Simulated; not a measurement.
# k/cubic: the cell at several levels of theory

Cell and atoms of k/cubic (cubic fluorite host) are relaxed in turn with PBE, r2SCAN and PBEsol. This is a trial cell built on a prototype, not taken from a measured structure, and it needn't be the compound's ground state.

Program: an electronic-structure code. PAW datasets, plane waves, zero pressure. The structure was generated, not taken from experiment, and needn't be the ground state; spin polarisation is off.

## 1. The system as given

This is the cell as the run starts from it, not yet at rest; its lengths are not the crystal's.

It is orthorhombic, Cmmm (No. 65); conventional cell a = 7.044 Å, b = 9.961 Å, c = 3.522 Å, 10.30 Å³ an atom. Around Hf lie 8 O at 2.16 Å; around O lie 1 Ti at 2.16 Å and 3 Hf at 2.16 Å; around Ti lie 8 O at 2.16 Å; around O lie 4 Hf at 2.16 Å; around O lie 2 Ti at 2.16 Å and 2 Hf at 2.16 Å.

Structure file:

Space group Cmmm (No. 65). a = 7.044 Å, b = 9.961 Å, c = 3.522 Å, α = 90.00°, β = 90.00°, γ = 90.00°
```json
{"atom": "Hf", "site": "4e", "symmetry": "..2/m", "x": "0.2500", "y": "0.2500", "z": "0.0000"}
{"atom": "O", "site": "8q", "symmetry": "..m", "x": "0.2500", "y": "0.8750", "z": "0.5000"}
{"atom": "Ti", "site": "2c", "symmetry": "mmm", "x": "0.5000", "y": "0.0000", "z": "0.5000"}
{"atom": "O", "site": "4i", "symmetry": "m2m", "x": "0.5000", "y": "0.6250", "z": "0.0000"}
{"atom": "O", "site": "4i", "symmetry": "m2m", "x": "0.5000", "y": "0.8750", "z": "0.0000"}
{"atom": "Hf", "site": "2d", "symmetry": "mmm", "x": "0.0000", "y": "0.0000", "z": "0.5000"}
```

## 2. PBE: cell and atoms

The input, input.yaml:

```yaml
crystal:
  lattice:
    - [3.52188247, -4.98069396, 0.0]
    - [3.52188247, 4.98069396, 0.0]
    - [0.0, 0.0, 3.52188247]
  atoms:
    - { symbol: Hf, position: [0.0, 0.5, 0.0] }
    - { symbol: O, position: [0.375, 0.125, 0.5] }
    - { symbol: O, position: [0.125, 0.375, 0.5] }
    - { symbol: Ti, position: [0.5, 0.5, 0.5] }
    - { symbol: O, position: [0.875, 0.125, 0.0] }
    - { symbol: O, position: [0.625, 0.375, 0.0] }
    - { symbol: Hf, position: [0.0, 0.0, 0.5] }
    - { symbol: O, position: [0.375, 0.625, 0.0] }
    - { symbol: O, position: [0.125, 0.875, 0.0] }
    - { symbol: Hf, position: [0.5, 0.0, 0.0] }
    - { symbol: O, position: [0.875, 0.625, 0.5] }
    - { symbol: O, position: [0.625, 0.875, 0.5] }
kpoints:
  mp_grid: { grid: [4, 4, 6] }
hamiltonian:
  xc: pbe
scf:
  occupations: { method: fermi_dirac, width: 0.02 }
relax:
  f_tol: 0.005
  cell: {}
```

Log:

```text
Engine: dft, x86_64-unknown-linux-gnu
Pseudopotentials: kind: paw
Pseudopotential: Hf, paw, valence charge 26, recommended cutoff 420 eV (normal), Hf.paw
Pseudopotential: O, paw, valence charge 6, recommended cutoff 420 eV (normal), O.paw
Pseudopotential: Ti, paw, valence charge 12, recommended cutoff 420 eV (normal), Ti.paw
Functional definition: PBE
  parameter kappa = 0.804
  parameter beta = 0.06672455060314922
  exchange = pbe_x(kappa = kappa, mu = beta*pi^2/3)
  correlation = pbe_c(beta = beta)
Crystal: 12 atoms, lattice volume = 123.558 Å³
Basis set: ecut = 420 eV, 2449 PW (Γ), exchange–correlation on 90×90×48 points (8 copies of the dense FFT grid, shifted against one another)
Bands: 83, of which v1, the nominal top of the filled ones, is band 69 counted from 1 (68 counted from 0)
Symmetry: 8 space group operations
Space group: Cmmm (ITA 65), of the structure as read, at distance tolerance 5.0e-5 Å
k-points: 28 of 96
Non-local potential: Hf, projectors of the file, l = 0: 3, l = 1: 2, l = 2: 2, l = 3: 3
Non-local potential: O, projectors of the file, l = 0: 2, l = 1: 2, l = 2: 1
Non-local potential: Ti, projectors of the file, l = 0: 3, l = 1: 2, l = 2: 3, l = 3: 1
PAW form: soft (Blöchl's): semilocal exchange-correlation on the pseudo side does not see the compensation charge
PAW one-centre angular grid: Hf, 590 points (default); XC on 64 Gauss nodes
PAW one-centre angular grid: O, 110 points (default); XC on 64 Gauss nodes
PAW one-centre angular grid: Ti, 590 points (default); XC on 64 Gauss nodes
Initial density: superposition of atomic densities (neutral atoms: chi_scale 0, normalization atom), corrected by the library's trained network
Initial wavefunctions: pseudopotential atomic-orbital guess
Functional: x = pbe(κ = 0.804, μ = 0.2195149727645171), c = pbe(β = 0.06672455060314922)
SCF iter   1: F=—  HF=-54221.506175 eV  |F-HF|=—  |Δ(HF+E_count)|=         —  Δρ=3.69e-3  dr2=2.27e-2  ethr=1.77e-3  ⟨swp⟩=5.5  Hψ=7200  notcnv=0  defer=84
preconditioner: auto → Resta (q_TF=auto, 2.779 Å⁻¹)  ε∞=5.9  [insulator: Δε(μ)=1.393 eV  Ē_g=17.124 eV  σ=0.020 eV  W_gap=1.00  n_scr=48 (ndim 8)  ℏωp=38.1 eV  f_vac=0.052  D(μ)=0.00/eV (n_scr^D=0)  ε∞_Penn≈5.9]
SCF iter   2: F=—  HF=-54221.505008 eV  |F-HF|=—  |Δ(HF+E_count)|=   1.17e-3  Δρ=2.24e-3  dr2=6.15e-3  ethr=1.64e-5  ⟨swp⟩=2.0  Hψ=4647  notcnv=0  defer=250
SCF iter   3: F=—  HF=-54221.505583 eV  |F-HF|=—  |Δ(HF+E_count)|=   5.75e-4  Δρ=1.16e-3  dr2=1.96e-3  ethr=4.45e-6  ⟨swp⟩=2.0  Hψ=4032  notcnv=0  defer=250
SCF iter   4: F=—  HF=-54221.506271 eV  |F-HF|=—  |Δ(HF+E_count)|=   6.88e-4  Δρ=4.28e-4  dr2=3.40e-4  ethr=1.42e-6  ⟨swp⟩=2.0  Hψ=2724  notcnv=0  defer=250
SCF iter   5: F=—  HF=-54221.505566 eV  |F-HF|=—  |Δ(HF+E_count)|=   7.05e-4  Δρ=1.67e-4  dr2=4.98e-5  ethr=2.46e-7  ⟨swp⟩=2.1  Hψ=3604  notcnv=0  defer=250
SCF iter   6: F=—  HF=-54221.506047 eV  |F-HF|=—  |Δ(HF+E_count)|=   4.80e-4  Δρ=7.20e-5  dr2=9.08e-6  ethr=3.61e-8  ⟨swp⟩=2.2  Hψ=3864  notcnv=0  defer=250
SCF iter   7: F=—  HF=-54221.506052 eV  |F-HF|=—  |Δ(HF+E_count)|=   5.44e-6  Δρ=3.33e-5  dr2=1.46e-6  ethr=6.58e-9  ⟨swp⟩=2.0  Hψ=3511  notcnv=0  defer=250
SCF iter   8: F=—  HF=-54221.506053 eV  |F-HF|=—  |Δ(HF+E_count)|=   1.15e-6  Δρ=1.71e-5  dr2=4.08e-7  ethr=1.06e-9  ⟨swp⟩=2.0  Hψ=3976  notcnv=0  defer=250
SCF iter   9: F=-54221.506054 eV  HF=-54221.506054 eV  |F-HF|=1.18e-8  |Δ(HF+E_count)|=   2.57e-7  Δρ=4.55e-6  dr2=2.09e-8  ethr=7.25e-11  ⟨swp⟩=3.2  Hψ=8949  notcnv=0
SCF 1 converged in 9 iterations: F = -54221.506054 eV  dr2 = 2.09e-8
relax step   1: F+E_penalty+E_count = -54221.50605367 eV  Δ(F+E_penalty+E_count) = +0.000e0 eV  max|allowed force component| = 1.163e0 eV/Å  Δτ_max = 0.0000 Å  P = +10.091 GPa  Ω = 123.558 Å³  (9 SCF iters, dr2 threshold 1.00e-7 eV, accepted)
[... from here on, the SCF cycles and remarks between the steps are left out ...]
relax step   2: F+E_penalty+E_count = -54221.74800283 eV  Δ(F+E_penalty+E_count) = -2.419e-1 eV  max|allowed force component| = 2.119e-1 eV/Å  Δτ_max = 0.0582 Å  P = -1.753 GPa  Ω = 128.464 Å³  energy of the carried Pulay correction = -2.696e-2 eV  (9 SCF iters, dr2 threshold 1.20e-6 eV, accepted)
relax step   3: F+E_penalty+E_count = -54221.76017741 eV  Δ(F+E_penalty+E_count) = -1.217e-2 eV  max|allowed force component| = 2.149e-2 eV/Å  Δτ_max = 0.0074 Å  P = -0.267 GPa  Ω = 127.750 Å³  energy of the carried Pulay correction = -2.310e-2 eV  (6 SCF iters, dr2 threshold 1.20e-6 eV, accepted)
relax step   4: F+E_penalty+E_count = -54221.76213626 eV  Δ(F+E_penalty+E_count) = -1.959e-3 eV  max|allowed force component| = 1.475e-2 eV/Å  Δτ_max = 0.0009 Å  P = +0.037 GPa  Ω = 127.594 Å³  energy of the carried Pulay correction = -2.226e-2 eV  (4 SCF iters, dr2 threshold 1.20e-6 eV, accepted)
relax step   5: F+E_penalty+E_count = -54221.76209383 eV  Δ(F+E_penalty+E_count) = +4.243e-5 eV  max|allowed force component| = 1.549e-3 eV/Å  Δτ_max = 0.0011 Å  P = -0.008 GPa  Ω = 127.617 Å³  energy of the carried Pulay correction = -2.238e-2 eV  (5 SCF iters, dr2 threshold 5.05e-8 eV, accepted)
relax step   6: F+E_penalty+E_count = -54221.78869159 eV  Δ(F+E_penalty+E_count) = -2.660e-2 eV  max|allowed force component| = 1.236e-3 eV/Å  Δτ_max = 0.0000 Å  P = +0.342 GPa  Ω = 127.617 Å³  stress off target by 3.76e-1 GPa  SCF on the basis re-selected at this cell (its energy is not comparable with the rows above)  (8 SCF iters)
relax step   7: F+E_penalty+E_count = -54221.78794767 eV  Δ(F+E_penalty+E_count) = +7.439e-4 eV  max|allowed force component| = 6.515e-4 eV/Å  Δτ_max = 0.0002 Å  P = +0.008 GPa  Ω = 127.789 Å³  energy of the carried Pulay correction = -9.376e-4 eV  (5 SCF iters, dr2 threshold 3.53e-7 eV, accepted)
relax step   8: F+E_penalty+E_count = -54221.78876254 eV  Δ(F+E_penalty+E_count) = -8.149e-4 eV  max|allowed force component| = 6.916e-4 eV/Å  Δτ_max = 0.0000 Å  P = +0.014 GPa  Ω = 127.789 Å³  stress off target by 1.97e-2 GPa  SCF on the basis re-selected at this cell (its energy is not comparable with the rows above)  (7 SCF iters)
basis re-selected at this cell: Δ(F+E_penalty+E_count) = -8.149e-4 eV, ΔP = +0.006 GPa vs the last step (what re-selecting the basis moved, of the pressure what is left beyond the Pulay correction that the steps carried, after the strain that the cell walked since its last selection, with what the two solves' SCF thresholds leave and, on support functions, any second-order correction that the steps lacked; it is no measure of the basis error at this ecutwfc). This SCF's stress stands 1.97e-2 GPa from its target on what of the cell is left free (relax.cell.stress_tol is 5.00e-2 GPa) and its largest allowed force component is 6.92e-4 eV/Å (relax.f_tol is 5.00e-3 eV/Å): within both
SCF converged after 7 iterations
Free energy (F): -54221.788763 eV
Harris-Foulkes:  -54221.788763 eV  (|F-HF|=2.18e-11)
Internal energy: -54221.788763 eV  (E = F + TS)
E sigma→0 (E₀):  -54221.788763 eV
Fermi energy:    15.711943 eV
--- Per-component energies (eV) ---
  E_band       = -58.937502
  E_kinetic    = 2935.346058
  E_local      = -19366.989711  (includes V_loc(G=0)·N_el)
  E_nonlocal   = -3343.233300
  E_hartree    = 8781.741975
  E_xc         = -1589.594463
  E_vxc        = -1676.495258  (∫ρ·V_xc dr)
  E_paw        = -23088.153826  (= ΣΔE_a)
  E_vpaw       = 3828.930850  (= ΣTr[D̂ρ^β])
  E_aug_tail   = 0.019768  (compensation charges beyond the density's cutoff)
  E_ewald      = -18550.925263
  E_smearing   = -0.000000  (= −TS)
  E_closure    = 0.000000  (closes the sum)
  Σ components = -54221.788763   (vs F -54221.788763, Δ=0.00e0)
--- Forces (eV/Å), atoms counted from 1 ---
  atom   1  Hf    -0.00000000     0.00000000     0.00000000
  atom   2  O     -0.00069158    -0.00008256     0.00000000
  atom   3  O     -0.00069158     0.00008256    -0.00000000
  atom   4  Ti     0.00000000     0.00000000     0.00000000
  atom   5  O      0.00000000     0.00060632     0.00000000
  atom   6  O     -0.00000000    -0.00000284    -0.00000000
  atom   7  Hf    -0.00000000    -0.00000000     0.00000000
  atom   8  O      0.00000000     0.00000284     0.00000000
  atom   9  O     -0.00000000    -0.00060632    -0.00000000
  atom  10  Hf    -0.00000000     0.00000000     0.00000000
  atom  11  O      0.00069158    -0.00008256     0.00000000
  atom  12  O      0.00069158     0.00008256    -0.00000000
  max |Σ_I F_I| component: 2.78e-17 eV/Å
--- Stress (GPa, compression-positive) ---
        0.010885       0.000000      -0.000000
        0.000000       0.011062      -0.000000
       -0.000000      -0.000000       0.019725
  P = ⅓ Tr σ = 0.0139 GPa (0.139 kbar)
--- Band table (eV; the first three rows and the last of 28) ---
  k-point 0: bands = ["-46.4876", "-46.2507", "-46.2455", "-42.7419", "-18.9296", "-18.9223", "-18.8249", "-15.4298", "-15.2569", "-15.1136", "-15.0702", "-14.9294", "-14.9079", "-14.8625", "-14.8587", "-14.8586", "-4.0778", "-2.9118", "-2.7314", "-2.1139", "-2.0648", "-1.9029", "-1.8314", "-0.9610", "3.6234", "3.6377", "3.6389", "3.6540", "3.6560", "3.6617", "3.6917", "3.8625", "3.8652", "3.8738", "3.8740", "3.8864", "3.8912", "3.8993", "3.8994", "3.9031", "3.9085", "3.9095", "3.9170", "3.9232", "4.0342", "8.2621", "9.3507", "9.3637", "9.3820", "10.4440", "10.4454", "10.4665", "10.4861", "11.1238", "11.1497", "11.7148", "11.7436", "11.9207", "12.0088", "12.6832", "12.8485", "12.8539", "12.9709", "13.1694", "13.2121", "14.1800", "14.1948", "14.2027", "14.8749", "16.5326", "16.5740", "18.0983", "18.3080", "18.4193", "18.5974", "18.8120", "19.1480", "19.6760", "19.9815", "20.2534", "20.8227", "21.6488", "22.3667"]
[... 3 lines left out ...]
--- Relaxed structure (6 steps of the walk, 6 accepted, 2 SCFs on fresh bases) ---
  F+E_penalty+E_count = -54221.78876254 eV   max|allowed force component| = 6.916e-4 eV/Å   (the final SCF, on the basis selected at the relaxed cell)
  cell:  # Å, volume = 127.7890 Å³
    - [3.552920905230139, -5.036928232435711, 0.0]
    - [3.552920905230139, 5.036928232435711, 0.0]
    - [0.0, 0.0, 3.570361702777813]
  atoms:
    - { symbol: Hf, position: [-5.551115123125783e-17, 0.5, 0.0] }
    - { symbol: O, position: [0.3798398228699791, 0.13328608609265993, 0.5000000000000001] }
    - { symbol: O, position: [0.13328608609265993, 0.3798398228699791, 0.5000000000000001] }
    - { symbol: Ti, position: [0.5, 0.5, 0.5000000000000001] }
    - { symbol: O, position: [0.8742258439939541, 0.12577415600604597, 0.0] }
    - { symbol: O, position: [0.619956608850754, 0.380043391149246, 0.0] }
    - { symbol: Hf, position: [-9.122907892730464e-20, -7.263549813109162e-20, 0.5000000000000001] }
    - { symbol: O, position: [0.380043391149246, 0.619956608850754, 0.0] }
    - { symbol: O, position: [0.12577415600604597, 0.8742258439939541, 0.0] }
    - { symbol: Hf, position: [0.5, -5.551115123125783e-17, 0.0] }
    - { symbol: O, position: [0.8667139139073403, 0.6201601771300211, 0.5000000000000001] }
    - { symbol: O, position: [0.6201601771300211, 0.8667139139073403, 0.5000000000000001] }
```

Wall time 31 s (1 × NVIDIA H100 80GB HBM3 with 2 threads of AMD EPYC 7R13 (Zen 3), shared host); peak host memory 1.2 GiB.

Step by step:

```csv
step,energy change (meV/atom),largest force (eV/Å),pressure (GPa),volume (Å³/atom)
1,0.0,1.1628,10.09,10.296
2,-20.2,0.2119,-1.75,10.705
3,-21.2,0.0215,-0.27,10.646
4,-21.3,0.0147,0.04,10.633
5,-21.3,0.0015,-0.01,10.635
6,-23.6,0.0012,0.34,10.635
7,-23.5,0.0007,0.01,10.649
8,-23.6,0.0007,0.01,10.649
```

Steps 6, 8 solve the same cell on a plane-wave basis chosen anew, so the energy can jump there without a move.

The table lists every geometry solved, with passes on a fresh basis, whose energies don't compare exactly with the rows above.

|  | before | after | change |
| --- | --- | --- | --- |
| a (Å) | 7.044 | 7.106 | +0.88 % |
| b (Å) | 9.961 | 10.074 | +1.13 % |
| c (Å) | 3.522 | 3.570 | +1.38 % |
| volume (Å³/atom) | 10.296 | 10.649 | +3.42 % |
| shortest distance (Å) | 2.157 | 2.129 | -1.26 % |
| space group | Cmmm | Cmmm | same |

[end of part 1 of 3]
